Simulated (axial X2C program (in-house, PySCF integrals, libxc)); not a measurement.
# TaP⁻: from the state search to constants

Aim: find the lowest determinant of TaP⁻, scan the bond at several levels and fit the constants, once spin-free and once with spin–orbit coupling.

Computed with an in-house X2C program for linear molecules on PySCF integrals. Level: all-electron X2C, Ta dyall-acv3z, P dyall-av3z.

All values are calculated.

### 1 The job

Input file task.json:

```json
{
 "zs": [
  73,
  15
 ],
 "q": -1,
 "bas": [
  "dyall-acv3z",
  "dyall-av3z"
 ],
 "levels": [
  "PBE0",
  "HF",
  "TPSSh"
 ],
 "cc": true,
 "r0": 2.28,
 "thr": -1.0,
 "nmax": 90,
 "npts": 10,
 "nst": 2,
 "ntry": 6
}
```

Keys: zs atomic numbers; q charge; bas basis sets; levels methods (HF also brings MP2); cc coupled cluster on or off; r0 starting distance in Å; thr threshold in hartree for freezing inner shells (an s shell follows its p shell); nmax most natural virtual spinors; npts points asked for on the curve; nst determinants followed; ntry starts of the search.

On the command line:

```console
$ python so2c.py task.json out
```

Spin-free means the one-electron spin-free X2C Hamiltonian; two-component (2c) means X2C with spin–orbit coupling and atomic mean-field two-electron Coulomb and Gaunt terms. Basis: Ta dyall-acv3z contracted to [14s15p10d7f4g], P dyall-av3z contracted to [9s8p3d2f]; Gaussian nuclei, density fitting. Masses: Ta 180.948 u, P 30.974 u.

Notation: σ, π±, δ± give the projection m of an orbital's angular momentum (0, ±1, ±2), α and β its spin, Λ and M_S the sums; ω is the projection of a spinor's total angular momentum and Ω the sum. Logs are in hartree.

The results follow Hamiltonian by Hamiltonian and level by level.

### 2 Which state to follow

PBE0 moves the distance from 2.280 Å to 2.164 Å and compares determinants there.

Spin-free determinants:

```csv
ΔE (eV),state,open shells
0.00,"M_S = 1/2, Λ = 2",beyond closed shells: δ+α
0.34,"M_S = 3/2, Λ = 0","beyond closed shells: σα, δ+α, δ-α"
0.72,"M_S = 3/2, Λ = 3","beyond closed shells: σα, π+α, δ+α"
0.81,"M_S = 3/2, Λ = 1","beyond closed shells: σα, π-α, δ+α"
0.81,"M_S = 1/2, Λ = 1",beyond closed shells: π+α
0.98,"M_S = 3/2, Λ = 2","beyond closed shells: 2 × σα, δ+α"
1.08,"M_S = 1/2, Λ = 0",beyond closed shells: σα
```

Two-component determinants:

```tsv
ΔE (eV)	state	open shells
0.00	Ω = 3/2	excess of +ω over −ω: ω = 3/2
0.42	Ω = 5/2	excess of +ω over −ω: ω = 5/2
0.54	Ω = 3/2	excess of +ω over −ω: ω = 1/2, ω = -3/2, ω = 5/2
0.86	Ω = 1/2	excess of +ω over −ω: ω = 1/2
0.90	Ω = 1/2	excess of +ω over −ω: ω = 1/2
0.94	Ω = 1/2	excess of +ω over −ω: 2 × ω = -1/2, ω = 3/2
1.23	Ω = 9/2	excess of +ω over −ω: ω = 1/2, ω = 3/2, ω = 5/2
```

### 3 PBE0, spin-free

State followed: M_S = 1/2, Λ = 2 (beyond closed shells: δ+α). The scan is laid around 2.164 Å, a first estimate of the minimum, and this SCF restarts from the orbitals of the search.

The SCF at the reference distance of 2.164 Å:

```text
spin-free X2C-1e  PBE0
basis functions 256  fitting functions 1289  grid points 5078
iter        total energy     max residual
   1     -15947.351313878     1.56e-05
   2     -15947.351313832     4.57e-05
   3     -15947.351313899     7.30e-06
   4     -15947.351313904     5.50e-06
   5     -15947.351313913     2.53e-06
   6     -15947.351313914     8.33e-07
converged
one-electron -22442.01723382  Coulomb 6570.83554891  exact exchange -84.57764021  xc functional -259.35957011  nuclear repulsion 267.76758131
```

Along the bond, energies from the lowest point:

```tsv
R (Å)	E (eV)	μ (D)	HOMO (eV)	LUMO (eV)	iterations
1.883	1.5149	-3.15	0.32	1.81	17
1.969	0.6279	-3.60	0.13	1.80	15
2.034	0.2452	-3.94	-0.02	1.80	16
2.099	0.0500	-4.26	-0.16	1.79	17
2.164	0.0000	-4.56	-0.20	1.79	6
2.240	0.0799	-4.88	-0.24	1.78	20
2.316	0.2655	-5.13	-0.27	1.78	20
2.413	0.5945	-5.27	-0.28	1.78	21
2.532	1.0466	-5.22	-0.27	1.78	19
2.705	1.6849	-5.00	-0.24	1.78	21
```

Dipoles are positive if P is the positive end and refer to the centre of mass.

Outer orbitals at the reference distance:

```tsv
symmetry	occupied	ε (eV)	atomic character
φ+α	yes	-23.65	100% Ta f
φ-α	yes	-23.56	100% Ta f
δ+α	yes	-23.50	100% Ta f
δ-α	yes	-23.46	100% Ta f
φ-β	yes	-23.45	100% Ta f
φ+β	yes	-23.45	100% Ta f
π+α	yes	-23.40	100% Ta f
π-α	yes	-23.39	100% Ta f
δ+β	yes	-23.39	100% Ta f
δ-β	yes	-23.39	100% Ta f
σα	yes	-23.38	100% Ta f
π+β	yes	-23.31	100% Ta f
π-β	yes	-23.31	100% Ta f
σβ	yes	-23.29	100% Ta f
σβ	yes	-9.51	63% P s, 14% Ta d, 10% Ta p
σα	yes	-9.26	62% P s, 14% Ta d, 10% Ta p
σβ	yes	-1.96	58% P p, 18% Ta s, 12% Ta d
σα	yes	-1.94	56% P p, 24% Ta s, 8% Ta d
π+α	yes	-1.34	45% Ta d, 44% P p, 4% Ta p
π-α	yes	-1.29	46% P p, 44% Ta d, 4% Ta p
π+β	yes	-1.23	54% P p, 34% Ta d, 5% Ta p
π-β	yes	-1.23	54% P p, 34% Ta d, 5% Ta p
σα	yes	-0.97	45% Ta d, 32% Ta s, 11% P p
δ+α	yes	-0.30	96% Ta d, 2% P f, 2% P d
σβ	yes	-0.20	44% Ta s, 24% Ta d, 12% P p
σβ	no	1.79	88% Ta p, 6% Ta s, 3% Ta d
π-β	no	1.90	97% Ta p, 2% Ta d
π+β	no	1.90	97% Ta p, 2% Ta d
σα	no	1.90	88% Ta p, 8% Ta s, 2% Ta d
```

PBE0 fields in the half plane through the axis: z from -2.4 to 4.5 Å across, distance from the axis 0.15 to 2.25 Å upwards; Ta lies at z = 0 and P at z = 2.164 Å; the ELF is damped to zero where the density is low.

log10 density (e/bohr³). Ten even steps from '0' (-3.94 ) to '9' (1.79 ):
```
011122222222222211111000
111222222222222222211100
112223333333333333222110
122233334333333333332211
122333444444444444333211
122334556554445554433221
222345677765555655443321
223345689865556875543321
```

ELF. Ten even steps from ' ' (0.00 ) to '@' (0.93 ):
```
::==++********++==--::::::::::--::::::..        
--++************++--::::--============--::..    
++********++++====------==************++==::..  
++++++====------::::::--**######%%%%####**==::  
++++==--::....::--::..--##%%%%%%%%@@@@%%##**==..
++==--::....--++**++::--##%%##++**@@@@@@%%##++::
++==--....--**==--==++--####  ::  ==@@@@@@%%**--
++==::..::++**++::++++==##--==##@@  @@@@@@%%##==
```

Re = 2.158 Å, ωe = 527 cm⁻¹, ωexe = 1.77 cm⁻¹, Be = 0.1369 cm⁻¹, De = 4.89 eV, μ = -4.53 D. ⟨S²⟩ = 0.86 against 0.75 for a pure state, so this determinant mixes spins.

### 4 HF, spin-free

Output at 2.164 Å:

```text
spin-free X2C-1e  HF
basis functions 256  fitting functions 1289  grid points 5078
iter        total energy     max residual
   1     -15941.724664435     5.61e-01
   2     -15941.775593132     2.08e-02
   3     -15941.779245459     2.12e-02
   4     -15941.783964240     3.56e-03
   5     -15941.785783319     3.63e-03
   6     -15941.787082049     3.21e-03
   7     -15941.789188884     2.81e-03
   8     -15941.791275611     2.42e-03
   9     -15941.794514063     1.42e-03
  10     -15941.794918476     1.62e-03
  11     -15941.795431321     1.01e-03
  12     -15941.795672620     9.52e-04
  13     -15941.795926650     3.93e-04
  14     -15941.795962523     2.01e-04
  15     -15941.795970647     1.36e-04
  16     -15941.795973196     4.88e-05
  17     -15941.795973491     3.04e-05
  18     -15941.795973567     1.59e-05
  19     -15941.795973600     9.79e-06
  20     -15941.795973617     7.74e-06
  21     -15941.795973622     4.22e-06
  22     -15941.795973624     3.61e-06
  23     -15941.795973625     3.32e-06
  24     -15941.795973626     2.99e-06
converged
one-electron -22442.38391793  Coulomb 6571.46534511  exact exchange -338.64498212  xc functional 0.00000000  nuclear repulsion 267.76758131
```

No constants are quoted: the dipole of the solution doesn't run smoothly along the scan, a sign that its character may change, so the fit is set aside.

### 5 TPSSh, spin-free

The SCF at the reference distance of 2.164 Å:

```text
spin-free X2C-1e  TPSSh
basis functions 256  fitting functions 1289  grid points 5078
iter        total energy     max residual
   1     -15947.210941116     1.98e-01
   2     -15947.211734114     1.55e-02
   3     -15947.209085309     2.70e-02
   4     -15947.212330529     4.98e-03
   5     -15947.213035926     8.58e-04
   6     -15947.213059003     3.26e-04
   7     -15947.213063344     1.13e-04
   8     -15947.213065054     5.42e-05
   9     -15947.213066048     5.15e-05
  10     -15947.213066287     1.29e-05
  11     -15947.213066295     2.74e-06
  12     -15947.213066297     1.44e-06
  13     -15947.213066298     6.29e-07
converged
one-electron -22440.37616613  Coulomb 6569.14684430  exact exchange -33.82473002  xc functional -309.92659576  nuclear repulsion 267.76758131
```

Re = 2.164 Å, ωe = 519 cm⁻¹, ωexe = 1.42 cm⁻¹, Be = 0.1361 cm⁻¹, De = 5.01 eV, μ = -4.44 D. ⟨S²⟩ = 0.84 against 0.75 for a pure state, so this determinant mixes spins.

### 6 MP2 and beyond, spin-free

Correlated methods: 11 electrons correlated (frozen shells, counted by type: Ta 5 s, 4 p, 2 d, 1 f; P 2 s, 1 p), 335 virtual spinors in MP2, 90 natural virtuals in coupled cluster.

Output of the correlated part at 2.164 Å:

```text
correlated 11  virtual 335  natural virtual 90  E(MP2) -0.261969705  MP2 remainder -0.015899342
iter   CCSD correlation   residual
   1     -0.249533127   2.12e-01
   2     -0.262337058   1.25e-01
   3     -0.272981522   8.49e-02
   4     -0.277487562   4.95e-02
   5     -0.280633616   2.79e-02
   6     -0.281464639   1.27e-02
   7     -0.281754694   5.54e-03
   8     -0.281806270   2.55e-03
   9     -0.281769175   1.29e-03
  10     -0.281790966   7.14e-04
  11     -0.281775758   4.06e-04
  12     -0.281781043   2.25e-04
  13     -0.281777854   1.24e-04
  14     -0.281775031   6.58e-05
  15     -0.281773282   3.85e-05
  16     -0.281771477   2.29e-05
  17     -0.281770817   1.26e-05
  18     -0.281770475   7.68e-06
  19     -0.281770148   4.50e-06
  20     -0.281770110   2.67e-06
  21     -0.281770013   1.67e-06
  22     -0.281769971   9.87e-07
  23     -0.281769954   5.20e-07
(T) -0.023362342  T1 0.1466  D1 0.3344  max T2 0.139
```

T1 in the output is the amplitude norm over the root of the electron number; divide by √2 for the Lee–Taylor value.

MP2: No constants are quoted: the dipole of the HF reference doesn't run smoothly along the scan, a sign that its character may change, so the fit is set aside.

CCSD: No constants are quoted: the dipole of the HF reference doesn't run smoothly along the scan, a sign that its character may change, so the fit is set aside.

CCSD(T): No constants are quoted: the dipole of the HF reference doesn't run smoothly along the scan, a sign that its character may change, so the fit is set aside.

### 7 A higher determinant, spin-free

State: M_S = 3/2, Λ = 0 (beyond closed shells: σα, δ+α, δ-α).

Output at the reference distance:

```text
spin-free X2C-1e  PBE0
basis functions 256  fitting functions 1289  grid points 5078
iter        total energy     max residual
   1     -15947.338953348     7.83e-06
   2     -15947.338953362     5.73e-06
   3     -15947.338953367     6.37e-06
   4     -15947.338953370     8.86e-06
   5     -15947.338953375     1.51e-06
   6     -15947.338953375     9.07e-07
converged
one-electron -22445.69736422  Coulomb 6574.63411972  exact exchange -84.60555624  xc functional -259.43773394  nuclear repulsion 267.76758131
```

```tsv
R (Å)	E above the lowest PBE0 point (eV)
1.883	2.074
1.969	1.130
2.034	0.696
2.099	0.445
2.164	0.336
2.240	0.346
2.316	0.465
2.413	0.721
2.532	1.123
```

Re = 2.195 Å, ωe = 484 cm⁻¹, ωexe = 1.45 cm⁻¹, Be = 0.1323 cm⁻¹, μ = -6.80 D. Te = 0.33 eV. As a difference of two determinants it need not be a gap between pure terms.

### 8 The spin-free curves together

Energy (eV) of the followed determinant, spin-free, from each level's lowest point:

```tsv
R (Å)	PBE0	HF (dipole not smooth)	MP2 (HF's dipole not smooth)	CCSD (HF's dipole not smooth)	CCSD(T) (HF's dipole not smooth)	TPSSh
1.883	1.515	2.123	1.231	n/a	n/a	1.556
1.969	0.628	1.104	0.366	0.725	0.722	0.659
2.034	0.245	0.619	0.063	0.299	0.290	0.267
2.099	0.050	0.309	0.000	0.074	0.066	0.061
2.164	0.000	0.126	0.096	0.000	0.000	0.000
2.240	0.080	0.023	0.316	0.050	0.064	0.067
2.316	0.265	0.000	0.600	0.203	0.235	0.242
2.413	0.594	0.040	1.016	0.492	0.552	0.566
2.532	1.047	0.138	1.486	n/a	n/a	1.028
2.705	1.685	0.323	2.000	n/a	n/a	1.688
```

(Part 1 of 2 ends here.)

Cost: 3 of the runs behind this (inputs of 2 atoms) needed 1.7 to 2.5 min of wall time each, on one thread of Arm Neoverse V1. The hosts were shared with other jobs, which can slow a run.
